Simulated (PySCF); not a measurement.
# BeC (triplet): the SCF solver's settings, part 4 of 4

PySCF 2.14.0; each run moves one setting of the base script, with the edits that it forces. Earlier steps stand in the parts before.

## 6. Point-group symmetry on

Variant 4 changes point-group symmetry: off → on.

input.py

```python
from pyscf import gto, scf, mcscf, mrpt

mol = gto.M(
    atom='Be 0 0 0; C 0 0 1.67',
    basis='cc-pvtz-dk',
    charge=0,
    spin=2,
    symmetry=True,
    verbose=4,
)
mf = scf.ROHF(mol)
mf = mf.sfx2c1e()
mf.kernel()
mc = mcscf.CASSCF(mf, 6, 4)
mc.kernel()
mc.analyze()
mrpt.NEVPT(mc).kernel()
mf.dip_moment()
print('orbital energies (hartree):', mf.mo_energy[..., max(0, mol.nelec[1]-3):mol.nelec[0]+3].round(4))
```

Run with:

```
$ OMP_NUM_THREADS=1 python input.py
```

Output:

```text
[lines on the frontier levels of each cycle are left out]
PySCF version 2.14.0

[INPUT] verbose = 4
[INPUT] num. atoms = 2
[INPUT] num. electrons = 10
[INPUT] charge = 0
[INPUT] spin (= nelec alpha-beta = 2S) = 2
[INPUT] symmetry True subgroup None
[INPUT] Mole.unit = angstrom
[INPUT] Symbol           X                Y                Z      unit          X                Y                Z       unit  Magmom
[INPUT]  1 Be     0.000000000000   0.000000000000   0.000000000000 AA    0.000000000000   0.000000000000   0.000000000000 Bohr   0.0
[INPUT]  2 C      0.000000000000   0.000000000000   1.670000000000 AA    0.000000000000   0.000000000000   3.155842628024 Bohr   0.0

nuclear repulsion = 7.60494195334132
point group symmetry = Coov
symmetry origin: [0.         0.         1.89350558]
symmetry axis x: [1. 0. 0.]
symmetry axis y: [0. 1. 0.]
symmetry axis z: [0. 0. 1.]
num. orbitals of irrep A1 = 20
num. orbitals of irrep E1x = 12
num. orbitals of irrep E1y = 12
num. orbitals of irrep E2x = 6
num. orbitals of irrep E2y = 6
num. orbitals of irrep E3x = 2
num. orbitals of irrep E3y = 2
number of shells = 18
number of NR pGTOs = 85
number of NR cGTOs = 60
basis = cc-pvtz-dk
ecp = {}

******** <class 'pyscf.x2c.sfx2c1e.sfX2C1eSymAdaptedROHF'> ********
method = sfX2C1eSymAdaptedROHF
initial guess = minao
damping factor = 0
level_shift factor = 0
DIIS = <class 'pyscf.scf.diis.CDIIS'>
diis_start_cycle = 1
diis_space = 8
diis_damp = 0
SCF conv_tol = 1e-09
SCF conv_tol_grad = None
SCF max_cycles = 50
direct_scf = True
direct_scf_tol = 1e-13
num. doubly occ = 4  num. singly occ = 2

******** <class 'pyscf.x2c.sfx2c1e.SpinFreeX2CHelper'> ********
approx = 1e
xuncontract = 1
Freeze 0 electrons in irreps []
    10 free electrons in irreps A1 E1x E1y E2x E2y E3x E3y
Set gradient conv threshold to 3.16228e-05
init E= -52.2191319443234
cycle= 1 E= -52.2530536286846  delta_E= -0.0339  |g|= 0.202  |ddm|= 0.746
cycle= 2 E= -52.2722307097511  delta_E= -0.0192  |g|= 0.188  |ddm|= 0.289
cycle= 3 E= -52.2858829110115  delta_E= -0.0137  |g|= 0.0314  |ddm|= 0.115
cycle= 4 E= -52.2863288426239  delta_E= -0.000446  |g|= 0.0208  |ddm|= 0.0441
cycle= 5 E= -52.2865636224003  delta_E= -0.000235  |g|= 0.00283  |ddm|= 0.0236
cycle= 6 E= -52.2865807650194  delta_E= -1.71e-05  |g|= 0.00165  |ddm|= 0.00689
cycle= 7 E= -52.286589076166  delta_E= -8.31e-06  |g|= 0.000928  |ddm|= 0.0045
cycle= 8 E= -52.2865927712407  delta_E= -3.7e-06  |g|= 0.000323  |ddm|= 0.00407
cycle= 9 E= -52.2865930707026  delta_E= -2.99e-07  |g|= 0.000113  |ddm|= 0.00135
cycle= 10 E= -52.2865930849703  delta_E= -1.43e-08  |g|= 7.84e-06  |ddm|= 0.000273
cycle= 11 E= -52.2865930850175  delta_E= -4.72e-11  |g|= 1.24e-06  |ddm|= 1.84e-05
Extra cycle  E= -52.2865930850187  delta_E= -1.2e-12  |g|= 5.32e-07  |ddm|= 2.63e-06
converged SCF energy = -52.2865930850187

******** <class 'pyscf.mcscf.mc1step_symm.SymAdaptedCASSCF'> ********
CAS (3e+1e, 6o), ncore = 3, nvir = 51
max_cycle_macro = 50
max_cycle_micro = 4
conv_tol = 1e-07
conv_tol_grad = None
orbital rotation max_stepsize = 0.02
orbital rotation threshold for CI restart = 0.01
augmented hessian ah_max_cycle = 30
augmented hessian ah_conv_tol = 1e-12
augmented hessian ah_linear dependence = 1e-14
augmented hessian ah_level shift = 1e-08
augmented hessian ah_start_tol = 2.5
augmented hessian ah_start_cycle = 3
augmented hessian ah_grad_trust_region = 3
kf_trust_region = 3
kf_interval = 4
ci_response_space = 4
ci_grad_trust_region = 3
with_dep4 0
natorb = False
canonicalization = True
sorting_mo_energy = False
ao2mo_level = 2
internal_rotation = False
******** <class 'pyscf.fci.direct_spin1_symm.FCISolver'> ********
max. cycles = 50
conv_tol = 1e-08
davidson only = False
linear dependence = 1e-12
level shift = 0.001
max iter space = 12
nroots = 1
pspace_size = 400
spin = None
CI wfn symmetry = None
Symmetries of active orbitals: A1 E1x E1y A1 E1x E1y
Active space CI wfn symmetry = A2
CASCI E = -52.3339964386123  S^2 = 2.0000000
Set conv_tol_grad to 0.000316228
macro iter   1 ( 21 JK    4 micro), CASSCF E = -52.3703548213155  dE = -3.63583827e-02  S^2 = 2.0000000
               |grad[o]|=0.116  |grad[c]|=0.032  |ddm|=0.196  |maxRot[o]|=0.248
macro iter   2 ( 21 JK    4 micro), CASSCF E = -52.3753259753925  dE = -4.97115408e-03  S^2 = 2.0000007
               |grad[o]|=0.036  |grad[c]|=0.00651  |ddm|=0.00521  |maxRot[o]|=0.311
macro iter   3 ( 12 JK    4 micro), CASSCF E = -52.3753933761417  dE = -6.74007491e-05  S^2 = 2.0000010
               |grad[o]|=0.00364  |grad[c]|=0.000864  |ddm|=0.00823  |maxRot[o]|=0.0369
macro iter   4 (  7 JK    2 micro), CASSCF E = -52.3753940412338  dE = -6.65092131e-07  S^2 = 2.0000009
               |grad[o]|=0.000192  |grad[c]|=0.00018  |ddm|=0.000822  |maxRot[o]|=0.00392
macro iter   5 (  4 JK    1 micro), CASSCF E = -52.3753941040804  dE = -6.28465955e-08  S^2 = 2.0000009
               |grad[o]|=9.16e-05  |grad[c]|=0.000108  |ddm|=0.000114  |maxRot[o]|=0.000822
1-step CASSCF converged in   5 macro ( 65 JK  15 micro) steps
CASSCF canonicalization
Density matrix diagonal elements [1.49319756 0.9839163  0.9839163  0.50054879 0.01921053 0.01921053]
CASSCF energy = -52.3753941040804
CASCI E = -52.3753941040804  E(CI) = -3.66366044447577  S^2 = 2.0000009
Natural occ [1.51041048 0.98893393 0.98893393 0.48333587 0.0141929  0.0141929 ]
Natural orbital (expansion on meta-Lowdin AOs) in CAS space
               #1        #2        #3        #4        #5
0 Be 1s         -0.00065   0.00000   0.00000  -0.00135   0.00000
0 Be 2s          0.64442   0.00000   0.00000   0.57524   0.00000
0 Be 3s          0.00931  -0.00000  -0.00000  -0.02753  -0.00000
0 Be 4s         -0.01743   0.00000   0.00000  -0.03460   0.00000
0 Be 2px         0.00000   0.18578   0.00000   0.00000   0.79066
0 Be 2py         0.00000  -0.00000   0.18578   0.00000  -0.00000
0 Be 2pz        -0.10844  -0.00000  -0.00000  -0.30095  -0.00000
0 Be 3px        -0.00000   0.02070   0.00000  -0.00000   0.04510
0 Be 3py         0.00000   0.00000   0.02070   0.00000   0.00000
0 Be 3pz         0.04385   0.00000   0.00000  -0.02893   0.00000
0 Be 4px         0.00000   0.01798   0.00000   0.00000   0.00978
0 Be 4py         0.00000   0.00000   0.01798   0.00000   0.00000
0 Be 4pz        -0.02238   0.00000   0.00000  -0.09174   0.00000
0 Be 3dxy       -0.00000   0.00000  -0.00000  -0.00000   0.00000
0 Be 3dyz        0.00000  -0.00000   0.02599   0.00000  -0.00000
0 Be 3dz^2       0.07166  -0.00000  -0.00000   0.15891  -0.00000
0 Be 3dxz        0.00000   0.02599  -0.00000   0.00000   0.01928
0 Be 3dx2-y2    -0.00000  -0.00000  -0.00000  -0.00000  -0.00000
0 Be 4dxy        0.00000  -0.00000   0.00000   0.00000  -0.00000
[... 326 lines left out ...]
spop of 0 Be 3dyz       0.00063
spop of 0 Be 3dz^2     -0.00870
spop of 0 Be 3dxz       0.00063
spop of 0 Be 3dx2-y2    0.00000
spop of 0 Be 4dxy       0.00000
spop of 0 Be 4dyz       0.00011
spop of 0 Be 4dz^2     -0.00000
spop of 0 Be 4dxz       0.00011
spop of 0 Be 4dx2-y2    0.00000
spop of 0 Be 4f-3       0.00000
spop of 0 Be 4f-2       0.00000
spop of 0 Be 4f-1       0.00016
spop of 0 Be 4f+0      -0.00195
spop of 0 Be 4f+1       0.00016
spop of 0 Be 4f+2       0.00000
spop of 0 Be 4f+3       0.00000
spop of 1 C 1s          0.00000
spop of 1 C 2s          0.03828
spop of 1 C 3s         -0.01234
spop of 1 C 4s          0.00004
spop of 1 C 2px         0.85599
spop of 1 C 2py         0.85599
spop of 1 C 2pz         0.46095
spop of 1 C 3px         0.01468
spop of 1 C 3py         0.01468
spop of 1 C 3pz        -0.00042
spop of 1 C 4px         0.00044
spop of 1 C 4py         0.00044
spop of 1 C 4pz        -0.00064
spop of 1 C 3dxy        0.00000
spop of 1 C 3dyz        0.00456
spop of 1 C 3dz^2       0.00040
spop of 1 C 3dxz        0.00456
spop of 1 C 3dx2-y2     0.00000
spop of 1 C 4dxy        0.00000
spop of 1 C 4dyz        0.00159
spop of 1 C 4dz^2       0.00006
spop of 1 C 4dxz        0.00159
spop of 1 C 4dx2-y2     0.00000
spop of 1 C 4f-3        0.00000
spop of 1 C 4f-2        0.00000
spop of 1 C 4f-1        0.00041
spop of 1 C 4f+0        0.00006
spop of 1 C 4f+1        0.00041
spop of 1 C 4f+2        0.00000
spop of 1 C 4f+3        0.00000
Mulliken atomic spins:
spin of  0Be =     -0.24171
spin of  1C =      2.24171

******** <class 'pyscf.mrpt.nevpt2.NEVPT'> ********
NEVPT2 (3e+1e, 6o), ncore = 3, nvir = 51
root = 0
Natural occ [1.51041048 0.98893393 0.98893393 0.48333587 0.0141929  0.0141929 ]
Natural orbital (expansion on meta-Lowdin AOs) in CAS space
               #1        #2        #3        #4        #5
0 Be 1s         -0.00065   0.00000   0.00000  -0.00135   0.00000
0 Be 2s          0.64442   0.00000   0.00000   0.57524   0.00000
0 Be 3s          0.00931  -0.00000  -0.00000  -0.02753  -0.00000
0 Be 4s         -0.01743   0.00000   0.00000  -0.03460   0.00000
0 Be 2px         0.00000   0.18578   0.00000   0.00000   0.79066
0 Be 2py         0.00000  -0.00000   0.18578   0.00000  -0.00000
0 Be 2pz        -0.10844  -0.00000  -0.00000  -0.30095  -0.00000
0 Be 3px        -0.00000   0.02070   0.00000  -0.00000   0.04510
0 Be 3py         0.00000   0.00000   0.02070   0.00000   0.00000
0 Be 3pz         0.04385   0.00000   0.00000  -0.02893   0.00000
0 Be 4px         0.00000   0.01798   0.00000   0.00000   0.00978
0 Be 4py         0.00000   0.00000   0.01798   0.00000   0.00000
0 Be 4pz        -0.02238   0.00000   0.00000  -0.09174   0.00000
0 Be 3dxy       -0.00000   0.00000  -0.00000  -0.00000   0.00000
0 Be 3dyz        0.00000  -0.00000   0.02599   0.00000  -0.00000
0 Be 3dz^2       0.07166  -0.00000  -0.00000   0.15891  -0.00000
0 Be 3dxz        0.00000   0.02599  -0.00000   0.00000   0.01928
0 Be 3dx2-y2    -0.00000  -0.00000  -0.00000  -0.00000  -0.00000
0 Be 4dxy        0.00000  -0.00000   0.00000   0.00000  -0.00000
0 Be 4dyz       -0.00000  -0.00000  -0.01107   0.00000  -0.00000
0 Be 4dz^2       0.00124  -0.00000   0.00000   0.00463  -0.00000
0 Be 4dxz        0.00000  -0.01107   0.00000   0.00000  -0.00727
0 Be 4dx2-y2    -0.00000   0.00000   0.00000   0.00000   0.00000
0 Be 4f-3        0.00000  -0.00000  -0.00000   0.00000  -0.00000
0 Be 4f-2       -0.00000   0.00000   0.00000  -0.00000   0.00000
0 Be 4f-1        0.00000   0.00000  -0.01200   0.00000   0.00000
0 Be 4f+0        0.03124  -0.00000  -0.00000   0.08439  -0.00000
0 Be 4f+1        0.00000  -0.01200   0.00000   0.00000  -0.04359
0 Be 4f+2       -0.00000   0.00000  -0.00000  -0.00000   0.00000
0 Be 4f+3       -0.00000  -0.00000   0.00000  -0.00000  -0.00000
1 C 1s          -0.00148   0.00000   0.00000   0.00142   0.00000
1 C 2s          -0.44695   0.00000   0.00000   0.04605   0.00000
1 C 3s           0.09601  -0.00000  -0.00000   0.16376  -0.00000
1 C 4s          -0.00053  -0.00000   0.00000   0.02107  -0.00000
1 C 2px          0.00000   0.97232   0.00000   0.00000  -0.22993
1 C 2py          0.00000   0.00000   0.97232   0.00000   0.00000
1 C 2pz         -0.59556   0.00000   0.00000   0.69770   0.00000
1 C 3px          0.00000  -0.11349  -0.00000   0.00000  -0.42285
1 C 3py          0.00000  -0.00000  -0.11349   0.00000  -0.00000
1 C 3pz          0.01121  -0.00000  -0.00000   0.08404  -0.00000
1 C 4px          0.00000   0.01852   0.00000   0.00000   0.09330
1 C 4py          0.00000   0.00000   0.01852   0.00000   0.00000
1 C 4pz         -0.01489   0.00000  -0.00000  -0.06827   0.00000
1 C 3dxy         0.00000   0.00000   0.00000   0.00000   0.00000
1 C 3dyz         0.00000   0.00000  -0.05742   0.00000   0.00000
1 C 3dz^2        0.00056   0.00000   0.00000  -0.07404   0.00000
1 C 3dxz         0.00000  -0.05742  -0.00000   0.00000  -0.33672
1 C 3dx2-y2     -0.00000  -0.00000  -0.00000  -0.00000  -0.00000
1 C 4dxy         0.00000   0.00000   0.00000   0.00000   0.00000
1 C 4dyz         0.00000  -0.00000  -0.03799   0.00000  -0.00000
1 C 4dz^2       -0.00026   0.00000   0.00000  -0.03147   0.00000
1 C 4dxz         0.00000  -0.03799   0.00000   0.00000  -0.12477
1 C 4dx2-y2      0.00000  -0.00000  -0.00000   0.00000  -0.00000
1 C 4f-3         0.00000   0.00000  -0.00000   0.00000   0.00000
1 C 4f-2        -0.00000   0.00000   0.00000  -0.00000   0.00000
1 C 4f-1         0.00000  -0.00000   0.02046   0.00000   0.00000
1 C 4f+0        -0.00105  -0.00000   0.00000   0.02354  -0.00000
1 C 4f+1        -0.00000   0.02046   0.00000  -0.00000   0.03283
1 C 4f+2        -0.00000  -0.00000   0.00000  -0.00000  -0.00000
1 C 4f+3         0.00000   0.00000   0.00000   0.00000   0.00000
               #6
0 Be 1s          0.00000
0 Be 2s          0.00000
0 Be 3s         -0.00000
0 Be 4s          0.00000
0 Be 2px        -0.00000
0 Be 2py         0.79066
0 Be 2pz        -0.00000
0 Be 3px         0.00000
0 Be 3py         0.04510
0 Be 3pz         0.00000
0 Be 4px         0.00000
0 Be 4py         0.00978
0 Be 4pz         0.00000
0 Be 3dxy       -0.00000
0 Be 3dyz        0.01928
0 Be 3dz^2      -0.00000
0 Be 3dxz       -0.00000
0 Be 3dx2-y2    -0.00000
0 Be 4dxy        0.00000
0 Be 4dyz       -0.00727
0 Be 4dz^2       0.00000
0 Be 4dxz        0.00000
0 Be 4dx2-y2     0.00000
0 Be 4f-3       -0.00000
0 Be 4f-2        0.00000
0 Be 4f-1       -0.04359
0 Be 4f+0       -0.00000
0 Be 4f+1       -0.00000
0 Be 4f+2       -0.00000
0 Be 4f+3        0.00000
1 C 1s           0.00000
1 C 2s           0.00000
1 C 3s          -0.00000
1 C 4s           0.00000
1 C 2px          0.00000
1 C 2py         -0.22993
1 C 2pz          0.00000
1 C 3px         -0.00000
1 C 3py         -0.42285
1 C 3pz         -0.00000
1 C 4px          0.00000
1 C 4py          0.09330
1 C 4pz         -0.00000
1 C 3dxy         0.00000
1 C 3dyz        -0.33672
1 C 3dz^2        0.00000
1 C 3dxz        -0.00000
1 C 3dx2-y2     -0.00000
1 C 4dxy         0.00000
1 C 4dyz        -0.12477
1 C 4dz^2        0.00000
1 C 4dxz        -0.00000
1 C 4dx2-y2     -0.00000
1 C 4f-3        -0.00000
1 C 4f-2         0.00000
1 C 4f-1         0.03283
1 C 4f+0         0.00000
1 C 4f+1         0.00000
1 C 4f+2         0.00000
1 C 4f+3        -0.00000
<CAS-nat-orb|mo-hf>  4      4        0.98438153
<CAS-nat-orb|mo-hf>  5      5        0.99659812
<CAS-nat-orb|mo-hf>  6      6        0.99659812
<CAS-nat-orb|mo-hf>  7      7        0.93824589
<CAS-nat-orb|mo-hf>  8      8        0.70049967
<CAS-nat-orb|mo-hf>  8      12       0.48267329
<CAS-nat-orb|mo-hf>  8      20       0.46142634
<CAS-nat-orb|mo-hf>  9      9        0.70049967
<CAS-nat-orb|mo-hf>  9      13       0.48267329
<CAS-nat-orb|mo-hf>  9      21       0.46142634
Sr    (-1)',   E = -0.01135257506034
Si    (+1)',   E = -0.00620095212872
Sijrs (0)  ,   E = -0.02372716312094
Sijr  (+1) ,   E = -0.00496272803549
Srsi  (-1) ,   E = -0.02384027716711
Srs   (-2) ,   E = -0.01302839277978
Sij   (+2) ,   E = -0.00088531561186
Sir   (0)' ,   E = -0.03422788058325
Nevpt2 Energy = -0.118225284487502
Dipole moment(X, Y, Z, Debye): -0.00000,  0.00000, -4.33840
orbital energies (hartree): [-4.749  -0.7291 -0.3175 -0.1173 -0.1173 -0.0303  0.0906  0.0906]
```

It took 2.7 s on 1 thread of Intel Xeon Platinum 8488C, shared host.

Result: E(SCF) = -52.286593 Eh (no change), 11 cycles, E(CAS) − E(SCF) = -0.08880 Eh, NEVPT2 = -0.11823 Eh, μ = 4.34 D (of the SCF density).

Natural occupations of the active orbitals: 1.51, 0.99, 0.99, 0.48, 0.01, 0.01. 2 lie more than 0.1 from a whole number, so several configurations matter.

## 7. Comparison

The summary covers parts 1 to 4.

```csv
run,E(SCF) (hartree),from base (eV),cycles,SCF dipole (D),after the SCF
base,-52.286593,0,11,4.34,"NEVPT2 correlation -5.633 eV (from the SCF energy, the CASSCF gain included)"
convergence threshold 1e-16 hartree,-52.286593,0.0000,15,4.34,"NEVPT2 correlation -5.633 eV (from the SCF energy, the CASSCF gain included)"
DIIS space 12,-52.286593,0.0000,11,4.34,"NEVPT2 correlation -5.633 eV (from the SCF energy, the CASSCF gain included)"
convergence threshold 1e-07 hartree,-52.286593,0.0000,10,4.34,"NEVPT2 correlation -5.633 eV (from the SCF energy, the CASSCF gain included)"
point-group symmetry on,-52.286593,0.0000,11,4.34,"NEVPT2 correlation -5.633 eV (from the SCF energy, the CASSCF gain included)"
```

Wall time on 1 thread of Intel Xeon Platinum 8488C, shared host, start-up included: base 2.9 s; convergence threshold 1e-16 hartree 2.9 s; DIIS space 12 2.7 s; convergence threshold 1e-07 hartree 2.7 s; point-group symmetry on 2.7 s.

Distance from each run's final energy (log10 hartree) by cycle:

```csv
run,cycle 1,cycle 2,cycle 3,cycle 5,cycle 8,cycle 12
base,-1.5,-1.8,-3.1,-4.5,-6.5,done
convergence threshold 1e-16 hartree,-1.5,-1.8,-3.1,-4.5,-6.5,< -11
DIIS space 12,-1.5,-1.8,-3.1,-4.5,-6.5,done
convergence threshold 1e-07 hartree,-1.5,-1.8,-3.1,-4.5,-6.5,done
point-group symmetry on,-1.5,-1.8,-3.1,-4.5,-6.5,done
```

**Reading.** The SCF energy stays the same, to the digits that matter, with convergence threshold 1e-16 hartree or DIIS space 12 or convergence threshold 1e-07 hartree or point-group symmetry on. With DIIS space 12, point-group symmetry on the path hardly changes: 11 cycles against 11.
